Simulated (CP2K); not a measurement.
**AM1 run of CH2FNOSi (SMILES F[SiH]1N=CO1)**

Aim: the vertical singlet–triplet gap of CH2FNOSi at AM1, from 2 runs. 

The results are computed with CP2K 2026.2.

2 further runs of the same task are left out: 2 set aside as unsound or not needed.

## (1) Starting point

CH2FNOSi: 7 atoms, total charge 0, spin state singlet. As SMILES, `F[SiH]1N=CO1`. Geometry: relaxed at GFN2-xTB.

Bond lengths: F1–Si2 1.595 Å, Si2–N3 1.771 Å, N3–C4 1.281 Å, Si2–O5 1.736 Å, C4–O5 1.337 Å, Si2–H6 1.431 Å, C4–H7 1.077 Å. Some angles: F1–Si2–N3 116.5°, F1–Si2–O5 108.4°, N3–Si2–O5 76.6°, Si2–N3–C4 85.7°, N3–C4–O5 112.2°, Si2–O5–C4 85.5°, F1–Si2–H6 110.6°, N3–Si2–H6 125.9°, O5–Si2–H6 112.3°, N3–C4–H7 127.5°.

## (2) Energy and gradient at AM1

molecule.xyz

```xyz
7

F     -2.026630    -0.408380     0.628260
Si    -0.716090     0.454470     0.341750
N      0.064370     0.207470    -1.228540
C      0.941170    -0.463890    -0.578480
O      0.671690    -0.512940     0.730410
H     -0.747890     1.680390     1.079380
H      1.813380    -0.957120    -0.972790
```

molecule.inp

```
&GLOBAL
  PROJECT molecule
  RUN_TYPE ENERGY_FORCE
  PRINT_LEVEL MEDIUM
&END GLOBAL
&FORCE_EVAL
  METHOD QUICKSTEP
  &DFT
    ! Quickstep
    &QS
      METHOD AM1
      EPS_DEFAULT 1.0E-10
      &SE
        &COULOMB
          CUTOFF [angstrom] 50
          RC_RANGE [angstrom] 0
        &END COULOMB
        &EXCHANGE
          CUTOFF [angstrom] 50
          RC_RANGE [angstrom] 0
        &END EXCHANGE
      &END SE
    &END QS
    &POISSON
      PERIODIC NONE
      POISSON_SOLVER ANALYTIC
    &END POISSON
    &SCF
      SCF_GUESS ATOMIC
      EPS_SCF 1.0E-06
      MAX_SCF 150
      ADDED_MOS 2
      &DIAGONALIZATION
        ALGORITHM STANDARD
      &END DIAGONALIZATION
      &MIXING
        METHOD DIRECT_P_MIXING
        ALPHA 0.4
      &END MIXING
    &END SCF
    &PRINT
      &MOMENTS
        PERIODIC F
        REFERENCE COM
        MAX_MOMENT 1
      &END MOMENTS
      &MO ON
        ENERGIES T
        OCCUPATION_NUMBERS T
        NDIGITS 6
        &EACH
          QS_SCF 0
        &END EACH
        ADD_LAST NUMERIC
      &END MO
      &HIRSHFELD OFF
      &END HIRSHFELD
    &END PRINT
  &END DFT
  ! structure
  &SUBSYS
    ! vacuum box
    &CELL
      ABC 11.8 10.6 10.3
      PERIODIC NONE
    &END CELL
    &TOPOLOGY
      COORD_FILE_NAME molecule.xyz
      COORD_FILE_FORMAT XYZ
      &CENTER_COORDINATES
      &END CENTER_COORDINATES
    &END TOPOLOGY
  &END SUBSYS
  &PRINT
    &FORCES ON
    &END FORCES
  &END PRINT
&END FORCE_EVAL
```

Launch:

```sh
$ OMP_NUM_THREADS=1 cp2k.psmp -i molecule.inp > molecule.out 2>&1
```

Output:

```text
CP2K| version string:                                       CP2K version 2026.2
[...]
 GLOBAL| Method name                                                        CP2K
[...]
 GLOBAL| Run type                                                   ENERGY_FORCE
[...]
                             - Atoms:                                          7
[...]
                             - Spherical basis functions:                     22
[...]
 Number of electrons:                                                         28
[...]
     1 P_Mix/Diag. 0.40E+00    0.0     0.67836119       -40.0759544434 -4.01E+01
[...]
    18 DIIS/Diag.  0.13E-06    0.0     0.00000035       -46.0213786058 -5.57E-12
  *** SCF run converged in    18 steps ***
  Core-core repulsion energy [eV]:                           1975.47869078103372
  Core Hamiltonian energy [eV]:                             -2096.36108862191577
  Two-electron integral energy [eV]:                        -2262.84600201774720
  Electronic energy [eV]:                                   -3227.78408963078937
  Total energy [eV]:                                        -1252.30539884975565
  Atomic reference energy [eV]:                              1248.33968856735328
  Heat of formation [kcal/mol]:                               -91.45145890047760
[...]
 SE_DIPOLE| Moment [Debye]         -0.15071113      -1.20701986      -0.80044212
 SE_DIPOLE| Derivative [a.u.]       0.00000000       0.00000000       0.00000000
 ENERGY| Total FORCE_EVAL ( QS ) energy [hartree]            -46.021378605778992
 FORCES| Atomic forces [hartree/bohr]
 FORCES|   Atom     x               y               z               |f|
 FORCES|      1 -1.56248047E-02 -6.61488453E-03  2.33463714E-03   1.71272225E-02
 FORCES|      2 -7.37438639E-02  5.28693268E-02  7.64767102E-03   9.10593765E-02
 FORCES|      3 -2.00235678E-02  1.93428302E-02 -9.02442618E-03   2.92665102E-02
 FORCES|      4  5.28159614E-02 -2.55842653E-02 -5.55568209E-02   8.08123800E-02
 FORCES|      5  4.19167750E-02 -3.60728833E-02  6.00661638E-02   8.16468797E-02
 FORCES|      6 -1.62066676E-03  6.61107442E-03 -1.83652428E-03   7.05022604E-03
 FORCES|      7  1.62801669E-02 -1.05511983E-02 -3.63070051E-03   1.97371124E-02
 FORCES| Sum     2.77555756E-16  1.11022302E-15  2.77555756E-16
 FORCES| Total atomic force                                       1.17756934E-15
[...]
```

It took 0.88 s on 1 thread of Intel Xeon Platinum 8488C (Sapphire Rapids), shared host; peak memory 0.19 GiB.

## (3) The triplet

molecule.xyz is that of step 2.

mol.inp

```
&force_eval
  method QS
  &dft
    multiplicity 3
    spin_polarized T
    ! Quickstep
    &qs
      method AM1
      eps_default 1.0E-10
      &se
        &coulomb
          cutoff [angstrom] 50
          rc_range [angstrom] 0
        &end coulomb
        &exchange
          cutoff [angstrom] 50
          rc_range [angstrom] 0
        &end exchange
      &end se
    &end qs
    &poisson
      periodic NONE
      poisson_solver ANALYTIC
    &end poisson
    ! self-consistent field
    &scf
      scf_guess ATOMIC
      eps_scf 1.0E-06
      max_scf 80
      added_mos 2
      &diagonalization
        algorithm STANDARD
      &end diagonalization
      &mixing
        method DIRECT_P_MIXING
        alpha 0.4
      &end mixing
    &end scf
    &print
      &moments
        periodic F
        reference COM
        max_moment 1
      &end moments
      &mo ON
        energies T
        occupation_numbers T
        ndigits 6
        &each
          qs_scf 0
        &end each
        add_last NUMERIC
      &end mo
      &hirshfeld OFF
      &end hirshfeld
    &end print
  &end dft
  ! structure
  &subsys
    ! box in angstrom
    &cell
      abc 11.8 10.6 10.3
      periodic NONE
    &end cell
    &topology
      coord_file_name molecule.xyz
      coord_file_format XYZ
      &center_coordinates
      &end center_coordinates
    &end topology
  &end subsys
  ! extra output
  &print
    &forces ON
    &end forces
  &end print
&end force_eval
&global
  project_name mol
  run_type ENERGY_FORCE
  print_level MEDIUM
&end global
```

Launch:

```sh
$ OMP_NUM_THREADS=1 cp2k.psmp mol.inp > mol.out
```

Output:

```text
CP2K| version string:                                       CP2K version 2026.2
[...]
 GLOBAL| Method name                                                        CP2K
[...]
 GLOBAL| Run type                                                   ENERGY_FORCE
[...]
                             - Atoms:                                          7
[...]
                             - Spherical basis functions:                     22
[...]
 Number of electrons:                                                         15
[...]
     1 P_Mix/Diag. 0.40E+00    0.0     0.37000314       -40.0759544434 -4.01E+01
[...]
    50 DIIS/Diag.  0.21E-06    0.0     0.00000047       -45.9045484933 -6.32E-13
  *** SCF run converged in    50 steps ***
  Core-core repulsion energy [eV]:                           1975.47869078103372
  Core Hamiltonian energy [eV]:                             -2074.82526580529930
  Two-electron integral energy [eV]:                        -2299.55942957916022
  Electronic energy [eV]:                                   -3224.60498059487918
  Total energy [eV]:                                        -1249.12628981384569
  Atomic reference energy [eV]:                              1248.33968856735328
  Heat of formation [kcal/mol]:                               -18.13945710655421
[...]
 SE_DIPOLE| Moment [Debye]         -2.42944937       0.09271327       1.16089399
 SE_DIPOLE| Derivative [a.u.]       0.00000000       0.00000000       0.00000000
 ENERGY| Total FORCE_EVAL ( QS ) energy [hartree]            -45.904548493328747
 FORCES| Atomic forces [hartree/bohr]
 FORCES|   Atom     x               y               z               |f|
 FORCES|      1 -1.90709924E-02 -1.54251099E-02  5.46762912E-03   2.51302951E-02
 FORCES|      2 -1.19754407E-01  8.62106857E-02  5.47342320E-02   1.57382453E-01
 FORCES|      3  1.28668126E-02 -3.59847812E-03 -3.38934944E-02   3.64317564E-02
 FORCES|      4  6.87500950E-02 -3.41046436E-02 -6.65566179E-02   1.01584869E-01
 FORCES|      5  3.49450369E-02 -2.86011985E-02  3.41040563E-02   5.65886103E-02
 FORCES|      6  2.64620260E-03  7.01717164E-03  7.08207507E-03   1.03149830E-02
 FORCES|      7  1.96172525E-02 -1.14984272E-02 -9.37880241E-04   2.27580765E-02
 FORCES| Sum     8.88178420E-16  3.33066907E-16  6.10622664E-16
 FORCES| Total atomic force                                       1.12811990E-15
[...]
```

It took 1 s on 1 thread of Intel Xeon Platinum 8488C (Sapphire Rapids), shared host; peak memory 0.19 GiB.

## (4) Outcome

At AM1:

```
                                          quantity           value
                             singlet: total energy    -46.02138 Eh
                            singlet: dipole moment          1.46 D
                              singlet: HOMO energy       -10.66 eV
                              singlet: LUMO energy         0.02 eV
                            singlet: HOMO–LUMO gap        10.68 eV
singlet: heat of formation at this unrelaxed shape  -91.5 kcal/mol
                 singlet: largest force on an atom      4.682 eV/Å
                             triplet: total energy    -45.90455 Eh
                            triplet: dipole moment          2.69 D
       triplet: HOMO energy (highest over α and β)        -7.09 eV
        triplet: LUMO energy (lowest over α and β)        -2.33 eV
triplet: heat of formation at this unrelaxed shape  -18.1 kcal/mol
                 triplet: largest force on an atom      8.093 eV/Å
  vertical energy of the triplet above the singlet        3.179 eV
```

At this shape the triplet lies 3.18 eV (73 kcal/mol) above the singlet. The largest force (singlet) is 4.68 eV/Å: the shape isn't a stationary point for this species at this level.
